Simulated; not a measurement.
# An Al vacancy in wurtzite AlN, 95 atoms, charge −3

Wanted: path and barrier of the jump (PBEsol and HSE06).

Method: density functional theory, PAW datasets, plane waves.

## (1) Starting point

95 atoms (47 Al, 48 N); a = 9.341 Å, b = 10.787 Å, c = 9.967 Å, α = 90.00°, β = 90.00°, γ = 90.00°. All atoms were shaken off their sites by about 0.02 Å along each axis. Defect site 1: (0.500, 0.417, 0.498).

The runs, in order: (2) PBEsol relaxation at the single k point (¼, ¼, ¼), on 1 × NVIDIA H100 80GB HBM3 with 4 threads of AMD EPYC 7R13; (3) HSE06 single point at the single k point (¼, ¼, ¼), on 1 × NVIDIA H100 80GB HBM3 with 4 threads of AMD EPYC 7R13; (4) PBEsol band at the single k point (¼, ¼, ¼), on 1 × NVIDIA H100 80GB HBM3 with 4 threads of AMD EPYC 7R13; (5) HSE06 single point at the single k point (¼, ¼, ¼), on 1 × NVIDIA H100 80GB HBM3 with 4 threads of AMD EPYC 7R13.

## (2) Relaxing the atoms with PBEsol

Input file in.yaml:

```yaml
crystal:
  lattice:
    - [9.341448, 0.000000, 0.000000]
    - [0.000000, 10.786575, 0.000000]
    - [0.000000, 0.000000, 9.967057]
  atoms:
    - { symbol: Al, position: [0.164188, 0.081974, 0.247380] }
    - { symbol: Al, position: [0.164729, 0.082649, 0.748671] }
    - { symbol: Al, position: [0.000788, 0.333007, 0.246607] }
    - { symbol: Al, position: [0.998658, 0.332912, 0.747383] }
    - { symbol: Al, position: [0.503696, 0.085842, 0.250454] }
    - { symbol: Al, position: [0.500880, 0.085339, 0.749091] }
    - { symbol: Al, position: [0.335252, 0.334418, 0.248306] }
    - { symbol: Al, position: [0.333323, 0.334812, 0.744639] }
    - { symbol: Al, position: [0.168941, 0.581580, 0.250805] }
    - { symbol: Al, position: [0.167293, 0.580465, 0.744845] }
    - { symbol: Al, position: [0.998677, 0.835095, 0.247140] }
    - { symbol: Al, position: [0.000922, 0.835624, 0.747119] }
    - { symbol: Al, position: [0.834730, 0.085750, 0.251464] }
    - { symbol: Al, position: [0.832062, 0.079945, 0.748107] }
    - { symbol: Al, position: [0.668875, 0.332684, 0.251142] }
    - { symbol: Al, position: [0.665209, 0.332292, 0.747959] }
    - { symbol: Al, position: [0.499476, 0.584575, 0.250328] }
    - { symbol: Al, position: [0.499717, 0.583533, 0.750269] }
    - { symbol: Al, position: [0.334112, 0.832962, 0.249552] }
    - { symbol: Al, position: [0.336595, 0.833763, 0.749657] }
    - { symbol: Al, position: [0.834441, 0.584736, 0.246956] }
    - { symbol: Al, position: [0.835451, 0.580606, 0.749728] }
    - { symbol: Al, position: [0.667456, 0.832447, 0.249159] }
    - { symbol: Al, position: [0.666951, 0.833725, 0.749558] }
    - { symbol: Al, position: [0.000875, 0.167703, 0.496444] }
    - { symbol: Al, position: [0.000527, 0.167992, 0.999513] }
    - { symbol: Al, position: [0.337073, 0.167015, 0.500850] }
    - { symbol: Al, position: [0.334966, 0.167160, 0.998286] }
    - { symbol: Al, position: [0.167299, 0.412573, 0.493034] }
    - { symbol: Al, position: [0.165587, 0.417483, 0.996279] }
    - { symbol: Al, position: [0.997595, 0.664597, 0.499578] }
    - { symbol: Al, position: [0.999651, 0.665419, 0.996900] }
    - { symbol: Al, position: [0.668604, 0.167100, 0.494599] }
    - { symbol: Al, position: [0.668151, 0.169020, 0.995832] }
    - { symbol: Al, position: [0.500185, 0.416464, 0.994631] }
    - { symbol: Al, position: [0.333902, 0.668093, 0.497829] }
    - { symbol: Al, position: [0.333260, 0.665624, 0.000813] }
    - { symbol: Al, position: [0.169884, 0.920428, 0.501222] }
    - { symbol: Al, position: [0.165524, 0.917841, 0.997258] }
    - { symbol: Al, position: [0.834466, 0.416428, 0.498462] }
    - { symbol: Al, position: [0.834789, 0.415507, 0.999540] }
    - { symbol: Al, position: [0.666216, 0.666984, 0.499184] }
    - { symbol: Al, position: [0.665956, 0.668483, 0.997720] }
    - { symbol: Al, position: [0.502579, 0.916572, 0.497459] }
    - { symbol: Al, position: [0.495864, 0.913617, 0.996417] }
    - { symbol: Al, position: [0.834518, 0.916384, 0.503232] }
    - { symbol: Al, position: [0.834806, 0.916772, 0.999158] }
    - { symbol: N, position: [0.001545, 0.164943, 0.187707] }
    - { symbol: N, position: [0.001012, 0.164966, 0.690211] }
    - { symbol: N, position: [0.336849, 0.166621, 0.193337] }
    - { symbol: N, position: [0.333335, 0.168086, 0.688304] }
    - { symbol: N, position: [0.169079, 0.414653, 0.189692] }
    - { symbol: N, position: [0.168270, 0.415894, 0.687406] }
    - { symbol: N, position: [0.003341, 0.667739, 0.188212] }
    - { symbol: N, position: [0.001351, 0.666763, 0.691017] }
    - { symbol: N, position: [0.664557, 0.167598, 0.189581] }
    - { symbol: N, position: [0.661519, 0.170793, 0.691210] }
    - { symbol: N, position: [0.502257, 0.415804, 0.187101] }
    - { symbol: N, position: [0.498554, 0.415367, 0.691076] }
    - { symbol: N, position: [0.331667, 0.667873, 0.188670] }
    - { symbol: N, position: [0.335665, 0.667560, 0.690248] }
    - { symbol: N, position: [0.168796, 0.916900, 0.187205] }
    - { symbol: N, position: [0.167775, 0.920492, 0.687765] }
    - { symbol: N, position: [0.837330, 0.415448, 0.192962] }
    - { symbol: N, position: [0.831672, 0.417146, 0.691775] }
    - { symbol: N, position: [0.665983, 0.669590, 0.187627] }
    - { symbol: N, position: [0.665853, 0.664375, 0.688225] }
    - { symbol: N, position: [0.497670, 0.916898, 0.189941] }
    - { symbol: N, position: [0.503281, 0.916123, 0.687869] }
    - { symbol: N, position: [0.833084, 0.916244, 0.188463] }
    - { symbol: N, position: [0.833793, 0.918058, 0.690148] }
    - { symbol: N, position: [0.164365, 0.087202, 0.437361] }
    - { symbol: N, position: [0.170887, 0.082389, 0.940437] }
    - { symbol: N, position: [0.998603, 0.332462, 0.437892] }
    - { symbol: N, position: [0.003497, 0.331865, 0.938592] }
    - { symbol: N, position: [0.497382, 0.083885, 0.441469] }
    - { symbol: N, position: [0.498609, 0.086286, 0.937932] }
    - { symbol: N, position: [0.333286, 0.333859, 0.438151] }
    - { symbol: N, position: [0.330978, 0.334811, 0.935728] }
    - { symbol: N, position: [0.164657, 0.581456, 0.441432] }
    - { symbol: N, position: [0.163727, 0.584537, 0.943106] }
    - { symbol: N, position: [0.001105, 0.831817, 0.440560] }
    - { symbol: N, position: [0.000822, 0.831763, 0.940604] }
    - { symbol: N, position: [0.834803, 0.083425, 0.439255] }
    - { symbol: N, position: [0.831109, 0.082662, 0.938551] }
    - { symbol: N, position: [0.669163, 0.334255, 0.437596] }
    - { symbol: N, position: [0.671130, 0.334535, 0.943107] }
    - { symbol: N, position: [0.500216, 0.584701, 0.440197] }
    - { symbol: N, position: [0.500949, 0.586741, 0.937219] }
    - { symbol: N, position: [0.331343, 0.836582, 0.439540] }
    - { symbol: N, position: [0.332295, 0.829694, 0.941269] }
    - { symbol: N, position: [0.834009, 0.584197, 0.439971] }
    - { symbol: N, position: [0.832595, 0.582695, 0.939010] }
    - { symbol: N, position: [0.666869, 0.833469, 0.438926] }
    - { symbol: N, position: [0.667318, 0.834855, 0.937995] }
  symmetry: { detect: false }
kpoints:
  mp_grid: { grid: [1, 1, 1], shift: [0.25, 0.25, 0.25] }
hamiltonian:
  xc: pbesol
total_charge: -3
scf:
  occupations: { method: fermi_dirac, width: 0.01 }
relax:
  f_tol: 0.03
  max_steps: 80
  escape_saddle: false
  adjacent_minimum: "off"
output:
  forces: true
  eigenvalues: true
  populations: true
  charged_corrections: { epsilon: 8.5 }
```

Run with:

```sh
dft run in.yaml --threads 4 --pin off --max-ram 42750MiB --runs-dir r --events-out ev --progress --plain --backend cuda --devices 0, --max-vram 37GiB
```

Standard output:

```text
Pseudopotentials: kind: paw
Functional definition: PBEsol
  exchange = pbesol_x
  correlation = pbesol_c
Crystal: 95 atoms, lattice volume = 1004.303 Å³
Basis set: ecut = 420 eV, 19611 PW (Γ), exchange–correlation on 128×150×144 points (8 copies of the dense FFT grid, shifted against one another)
Bands: 287, of which v1, the nominal top of the filled ones, is band 192 counted from 1 (191 counted from 0)
Symmetry: 1 space group operations
k-points: 1
Non-local potential: Al, projectors of the file, l = 0: 2, l = 1: 2, l = 2: 1
Non-local potential: N, projectors of the file, l = 0: 2, l = 1: 2, l = 2: 1
PAW form: soft (Blöchl's): semilocal exchange-correlation on the pseudo side does not see the compensation charge
PAW frozen core: Al, regenerated for the run's functional, and the local potential with it (the file was generated under x = pbe(κ = 0.804, μ = 0.2195149727645171), c = pbe(β = 0.06672455060314922))
PAW frozen core: N, regenerated for the run's functional, and the local potential with it (the file was generated under x = pbe(κ = 0.804, μ = 0.2195149727645171), c = pbe(β = 0.06672455060314922))
PAW one-centre angular grid: Al, 110 points (default); XC on 64 Gauss nodes
PAW one-centre angular grid: N, 110 points (default); XC on 64 Gauss nodes
Initial density: superposition of atomic densities (neutral atoms scaled as one to the charged cell's electrons: chi_scale 0, normalization atom), corrected by the library's trained network
Initial wavefunctions: pseudopotential atomic-orbital guess
Functional: x = pbesol(κ = 0.804, μ = 0.12345679012345678), c = pbesol(β = 0.046)
SCF iter   1: F=—  HF=-42927.861022 eV  |F-HF|=—  |Δ(HF+E_count)|=         —  Δρ=2.37e-2  dr2=8.08e0  ethr=1.77e-3  ⟨swp⟩=6.0  Hψ=1308  notcnv=0  defer=43
preconditioner: auto → Resta (q_TF=auto, 2.324 Å⁻¹)  ε∞=4.2  [insulator: Δε(μ)=3.762 eV  Ē_g=12.817 eV  σ=0.010 eV  W_gap=1.00  n_scr=218 (ndim 8)  ℏωp=23.0 eV  f_vac=0.000  D(μ)=0.00/eV (n_scr^D=0)  ε∞_Penn≈4.2]
SCF iter   2: F=—  HF=-42926.093638 eV  |F-HF|=—  |Δ(HF+E_count)|=    1.77e0  Δρ=8.47e-3  dr2=1.85e0  ethr=1.77e-3  ⟨swp⟩=3.0  Hψ=466  notcnv=0  defer=87
SCF iter   3: F=—  HF=-42925.612846 eV  |F-HF|=—  |Δ(HF+E_count)|=   4.81e-1  Δρ=2.04e-3  dr2=1.94e-1  ethr=4.83e-4  ⟨swp⟩=3.0  Hψ=485  notcnv=0  defer=89
SCF iter   4: F=—  HF=-42925.553778 eV  |F-HF|=—  |Δ(HF+E_count)|=   5.91e-2  Δρ=5.32e-4  dr2=3.93e-3  ethr=5.05e-5  ⟨swp⟩=2.0  Hψ=485  notcnv=0  defer=89
SCF iter   5: F=—  HF=-42925.551606 eV  |F-HF|=—  |Δ(HF+E_count)|=   2.17e-3  Δρ=8.40e-5  dr2=1.11e-4  ethr=1.02e-6  ⟨swp⟩=2.0  Hψ=343  notcnv=0  defer=89
SCF iter   6: F=-42925.551589 eV  HF=-42925.551597 eV  |F-HF|=8.47e-6  |Δ(HF+E_count)|=   9.28e-6  Δρ=3.10e-5  dr2=1.22e-5  ethr=5.86e-9  ⟨swp⟩=17.0  Hψ=2199  notcnv=0
SCF 1 converged in 6 iterations: F = -42925.551589 eV  dr2 = 1.22e-5
relax step   1: F+E_penalty+E_count = -42925.55158859 eV  Δ(F+E_penalty+E_count) = +0.000e0 eV  max|allowed force component| = 2.764e0 eV/Å  Δτ_max = 0.0000 Å  (6 SCF iters, dr2 threshold 2.25e-5 eV, accepted)
[... 12 lines left out ...]
relax step   2: F+E_penalty+E_count = -42927.66264575 eV  Δ(F+E_penalty+E_count) = -2.111e0 eV  max|allowed force component| = 1.343e0 eV/Å  Δτ_max = 0.1208 Å  (6 SCF iters, dr2 threshold 1.00e-4 eV, accepted)
[... 7 lines left out ...]
relax step   3: F+E_penalty+E_count = -42928.27269032 eV  Δ(F+E_penalty+E_count) = -6.100e-1 eV  max|allowed force component| = 4.928e-1 eV/Å  Δτ_max = 0.2000 Å  (6 SCF iters, dr2 threshold 1.00e-4 eV, accepted)
[... 7 lines left out ...]
relax step   4: F+E_penalty+E_count = -42928.36099525 eV  Δ(F+E_penalty+E_count) = -8.830e-2 eV  max|allowed force component| = 8.591e-2 eV/Å  Δτ_max = 0.0873 Å  (5 SCF iters, dr2 threshold 3.27e-5 eV, accepted)
[... 9 lines left out ...]
relax step   5: F+E_penalty+E_count = -42928.36712036 eV  Δ(F+E_penalty+E_count) = -6.125e-3 eV  max|allowed force component| = 2.344e-2 eV/Å  Δτ_max = 0.0217 Å  (7 SCF iters, accepted)
SCF converged after 7 iterations
Free energy (F): -42928.367120 eV
Harris-Foulkes:  -42928.367120 eV  (|F-HF|=9.56e-9)
Internal energy: -42928.367120 eV  (E = F + TS)
E sigma→0 (E₀):  -42928.367120 eV
Fermi energy:    9.942757 eV
--- Per-component energies (eV) ---
  E_band       = 626.599128
  E_kinetic    = 7638.022422
  E_local      = -10924.318598  (includes V_loc(G=0)·N_el)
  E_nonlocal   = 2671.712225
  E_hartree    = 3761.570342
  E_xc         = -4819.946838
  E_vxc        = -5162.760500  (∫ρ·V_xc dr)
  E_paw        = -27281.320024  (= ΣΔE_a)
  E_vpaw       = -1119.200722  (= ΣTr[D̂ρ^β])
  E_aug_tail   = 0.004516  (compensation charges beyond the density's cutoff)
  E_ewald      = -13976.339442
  E_core_change = 2.248278  (= ΣΔE_core)
  E_smearing   = -0.000000  (= −TS)
  E_closure    = 0.000000  (closes the sum)
  E_deformation_potential = -50.694661  (in the stress; not in F)
  Σ components = -42928.367120   (vs F -42928.367120, Δ=0.00e0)
--- Forces (eV/Å), atoms counted from 1 ---
  atom   1  Al    -0.00051611     0.00228061     0.00821271
  atom   2  Al     0.00377998    -0.00063758     0.00846494
  atom   3  Al    -0.00384526     0.00901956     0.00944324
  atom   4  Al    -0.00144935    -0.00450723    -0.00240868
  atom   5  Al     0.00740628    -0.00069411     0.00021249
  atom   6  Al     0.00591927    -0.00360275     0.00677182
  atom   7  Al    -0.01163115    -0.00385157     0.00674322
  atom   8  Al    -0.01276830    -0.00991691    -0.00819765
  atom   9  Al    -0.00385337    -0.00033190     0.00103193
  atom  10  Al    -0.00202844    -0.00527555    -0.00086459
  atom  11  Al     0.00342015     0.00427957     0.00644559
  atom  12  Al     0.00345847    -0.00744942     0.00612436
  atom  13  Al     0.00800211     0.00563736     0.00953646
  atom  14  Al     0.00581258    -0.00568431     0.00596950
  atom  15  Al     0.00508309    -0.00836424     0.01407179
  atom  16  Al     0.01240528    -0.01562619    -0.01696234
  atom  17  Al    -0.00234752    -0.00260256     0.00918730
  atom  18  Al    -0.00080772     0.00760332     0.00304927
  atom  19  Al     0.00219132     0.00109375     0.00922867
  atom  20  Al     0.00219547     0.00095827     0.00828333
  atom  21  Al     0.00567141     0.00020858     0.00097972
  atom  22  Al     0.00264675    -0.00687589     0.00122851
  atom  23  Al     0.00228302     0.00065126     0.00971984
  atom  24  Al    -0.00024254    -0.00334915     0.01238346
  atom  25  Al     0.01030398    -0.00121699    -0.01526813
  atom  26  Al    -0.00080284     0.00563642     0.00725698
  atom  27  Al     0.01449177     0.00142590     0.00071700
  atom  28  Al     0.00039856    -0.01328774     0.00537182
  atom  29  Al     0.00099429    -0.00301172    -0.00375289
  atom  30  Al    -0.00934797     0.00360738     0.00667971
  atom  31  Al     0.00285734    -0.00033587    -0.00141291
  atom  32  Al     0.00207329    -0.00403122     0.00069121
  atom  33  Al     0.00626344    -0.00189873    -0.00418871
  atom  34  Al     0.00370358    -0.01414096     0.01070753
  atom  35  Al    -0.00481811    -0.00596472    -0.02279363
  atom  36  Al     0.00186537    -0.00206275     0.00377868
  atom  37  Al    -0.00911621     0.00291636     0.01147564
  atom  38  Al     0.01456417    -0.00382794    -0.00234200
  atom  39  Al    -0.00258264     0.00407764     0.00994372
  atom  40  Al    -0.00065078    -0.00562825    -0.00154951
  atom  41  Al     0.00265916     0.00012040     0.00681251
  atom  42  Al    -0.00010794    -0.00224866     0.00949239
  atom  43  Al     0.00470037    -0.00038155     0.01185273
  atom  44  Al     0.00864813    -0.00268167    -0.00464491
  atom  45  Al    -0.00319778     0.00246613     0.01042370
  atom  46  Al    -0.00234690    -0.00407624    -0.00263096
  atom  47  Al     0.00171835     0.00124521     0.01322899
  atom  48  N     -0.00097594    -0.01216919    -0.01073967
  atom  49  N     -0.00437178     0.00489352     0.00330690
  atom  50  N      0.00536717     0.00049509    -0.00652923
  atom  51  N     -0.00656500     0.00202044    -0.00274139
  atom  52  N      0.01282020    -0.00156004    -0.00149120
  atom  53  N     -0.00080700     0.00823501     0.00466875
  atom  54  N     -0.00340787    -0.00007541     0.00472531
  atom  55  N      0.00115707     0.00940198     0.00004412
  atom  56  N     -0.01073298    -0.00303910    -0.00705797
  atom  57  N     -0.00702275     0.01119836     0.00306638
  atom  58  N      0.00207709     0.00960072    -0.00098891
  atom  59  N      0.00109458    -0.00265616     0.01313310
  atom  60  N      0.00512451    -0.00438130    -0.00854165
  atom  61  N      0.00101217     0.00288701    -0.00535224
  atom  62  N      0.00039594     0.00031388    -0.00937140
  atom  63  N     -0.00431341     0.00054602    -0.00612848
  atom  64  N     -0.00072440     0.00051541    -0.00012227
  atom  65  N      0.00707927     0.01132636     0.00170888
  atom  66  N     -0.00485005    -0.00004539    -0.00773506
  atom  67  N     -0.00016335     0.00485014    -0.01414829
  atom  68  N     -0.00247922    -0.00517346    -0.00184570
  atom  69  N     -0.00341243    -0.00662994    -0.01066041
  atom  70  N     -0.00058990    -0.00253224    -0.01164115
  atom  71  N     -0.00242621     0.00761554    -0.00794220
  atom  72  N     -0.02344187     0.00276714    -0.00228008
  atom  73  N      0.00585236    -0.00288991    -0.00736857
  atom  74  N     -0.00340433    -0.00546164     0.00506656
  atom  75  N      0.00608923    -0.00006827    -0.00335106
  atom  76  N     -0.00990978     0.00167814     0.00028892
  atom  77  N     -0.00188115     0.00209512    -0.00196400
  atom  78  N     -0.00122562     0.00031888     0.00463460
  atom  79  N      0.01138200     0.01317303    -0.00608514
  atom  80  N     -0.00211190     0.00187901    -0.00022233
  atom  81  N     -0.00259165    -0.00049428     0.00586035
  atom  82  N     -0.00632466    -0.00978655    -0.00003355
  atom  83  N     -0.00213490     0.00375404    -0.00857008
  atom  84  N     -0.00660581     0.00298776     0.00071003
  atom  85  N     -0.00707044     0.00092373    -0.01031099
  atom  86  N     -0.00226297     0.00227177    -0.00076970
  atom  87  N     -0.00888527     0.01693121    -0.00682916
  atom  88  N     -0.00021230     0.00653353     0.00262634
  atom  89  N      0.00264404    -0.00418016    -0.01059243
  atom  90  N     -0.00767243     0.00731355    -0.00292872
  atom  91  N      0.00547486    -0.00305344    -0.00987837
  atom  92  N      0.00118194     0.00428397    -0.00263410
  atom  93  N     -0.00090924     0.00246431     0.00005774
  atom  94  N     -0.00709220     0.01117753    -0.00506911
  atom  95  N      0.00475775     0.00006680    -0.01629094
  max |Σ_I F_I| component: 1.86e-4 eV/Å
--- Charged-cell corrections in eV (Makov–Payne, q = -3.000 e, ε = 8.500) ---
  F (periodic)     = -42928.367120  (uncorrected; the corrections below are reported, never added to it)
  E_corr1          = +2.148417  (monopole, q²α_M/2εL)
  F Makov-Payne    = -42926.218703  (F + E_corr1; no measured alignment; for a localised charge, not one spread in a band: unchecked)
--- Band table (eV) ---
  k-point 0: bands = [... 180 lower levels ..., "6.3511", "6.4168", "6.4654", "6.4967", "6.5551", "6.5782", "6.6576", "6.7362", "7.1454", "7.9362", "7.9897", "8.1976", "11.6879", "11.8921", "11.9945", "12.0510", "12.0923", "12.1805", "12.3086", "12.3873", "12.4250", "12.6060", "12.6497", "12.6807", ... 83 higher levels ...]
--- Relaxed structure (5 steps of the walk, 5 accepted, 0 SCFs on fresh bases) ---
  F+E_penalty+E_count = -42928.36712036 eV   max|allowed force component| = 2.344e-2 eV/Å
  atoms:
    - { symbol: Al, position: [0.16805410435283225, 0.08498151089058172, 0.25105989088592995] }
    - { symbol: Al, position: [0.16704463673779055, 0.0841482484785288, 0.747904166582577] }
[... 4 atoms left out ...]
    - { symbol: Al, position: [0.3363372607433141, 0.33473521098664, 0.25188539654547065] }
    - { symbol: Al, position: [0.3357998829341569, 0.3343988402914899, 0.7455700399527512] }
[... 6 atoms left out ...]
    - { symbol: Al, position: [0.6644657137447734, 0.3347585516218217, 0.25186145386791614] }
    - { symbol: Al, position: [0.6649705115393566, 0.33440543167339126, 0.7456198714946213] }
    - { symbol: Al, position: [0.5004200196654907, 0.5811616098701462, 0.25153882925743193] }
[... 41 atoms left out ...]
    - { symbol: N, position: [0.5003756976448444, 0.4169669169724696, 0.7205701093695156] }
[... 18 atoms left out ...]
    - { symbol: N, position: [0.31782716418626894, 0.32444293920697065, 0.4321456673905671] }
[... 7 atoms left out ...]
    - { symbol: N, position: [0.6830940358978478, 0.32442307647628965, 0.432134757395257] }
[... 1 atom left out ...]
    - { symbol: N, position: [0.5004230324703173, 0.6024136830914023, 0.431647562463989] }
[... 7 atoms left out; the next input holds them all, rounded ...]
--- Löwdin populations: 95 sites ---
  site symbol       q [e]
     0     Al      1.9430
     1     Al      1.9423
[... 4 atoms left out ...]
     6     Al      1.9533
     7     Al      1.9342
[... 6 atoms left out ...]
    14     Al      1.9530
    15     Al      1.9347
    16     Al      1.9506
[... 41 atoms left out ...]
    58      N      6.0558
[... 18 atoms left out ...]
    77      N      6.0488
[... 7 atoms left out ...]
    85      N      6.0490
[... 1 atom left out ...]
    87      N      6.0498
[... 7 atoms left out ...]
  spilling = 0.008560 (of n_electrons = 384.000000)
```

It took 16 s on 1 × NVIDIA H100 80GB HBM3 with 4 threads of AMD EPYC 7R13, shared host; peak host memory 1.5 GiB.

Recorded steps of the relaxation:

| accepted step | energy change (eV) | largest force component (eV/Å) | SCF cycles |
| --- | --- | --- | --- |
| 1 | 0.000 | 2.764 | 6 |
| 2 | -2.111 | 1.343 | 6 |
| 3 | -2.721 | 0.493 | 6 |
| 4 | -2.809 | 0.086 | 5 |
| 5 | -2.816 | 0.023 | 7 |

Largest shifts, less the median shift:

| atom | shift (Å) | dx | dy | dz |
| --- | --- | --- | --- | --- |
| N59 | 0.297 | 0.018 | 0.016 | 0.296 |
| N88 | 0.207 | 0.003 | 0.190 | -0.083 |
| N78 | 0.186 | -0.144 | -0.103 | -0.058 |
| N86 | 0.177 | 0.131 | -0.107 | -0.053 |
| Al35 | 0.091 | 0.003 | 0.003 | -0.091 |
| N57 | 0.086 | 0.058 | -0.061 | -0.017 |
| N72 | 0.078 | 0.006 | -0.068 | 0.039 |
| N79 | 0.068 | -0.021 | -0.047 | 0.044 |

Distances from the vacant site:

| atom | before (Å) | after (Å) | own shift (Å) |
| --- | --- | --- | --- |
| N78 | 1.893 | 2.079 | 0.186 |
| N86 | 1.912 | 2.086 | 0.176 |
| N88 | 1.903 | 2.111 | 0.209 |
| N59 | 1.920 | 2.213 | 0.295 |
| Al7 | 3.062 | 3.027 | 0.037 |
| Al15 | 3.064 | 3.031 | 0.047 |
| Al8 | 3.037 | 3.034 | 0.025 |
| Al17 | 3.066 | 3.034 | 0.040 |

Spacing of the frontier levels at the single k point (¼, ¼, ¼): 3.49 eV (8.198 to 11.688 eV).

(Continued in part 2 of 4.)
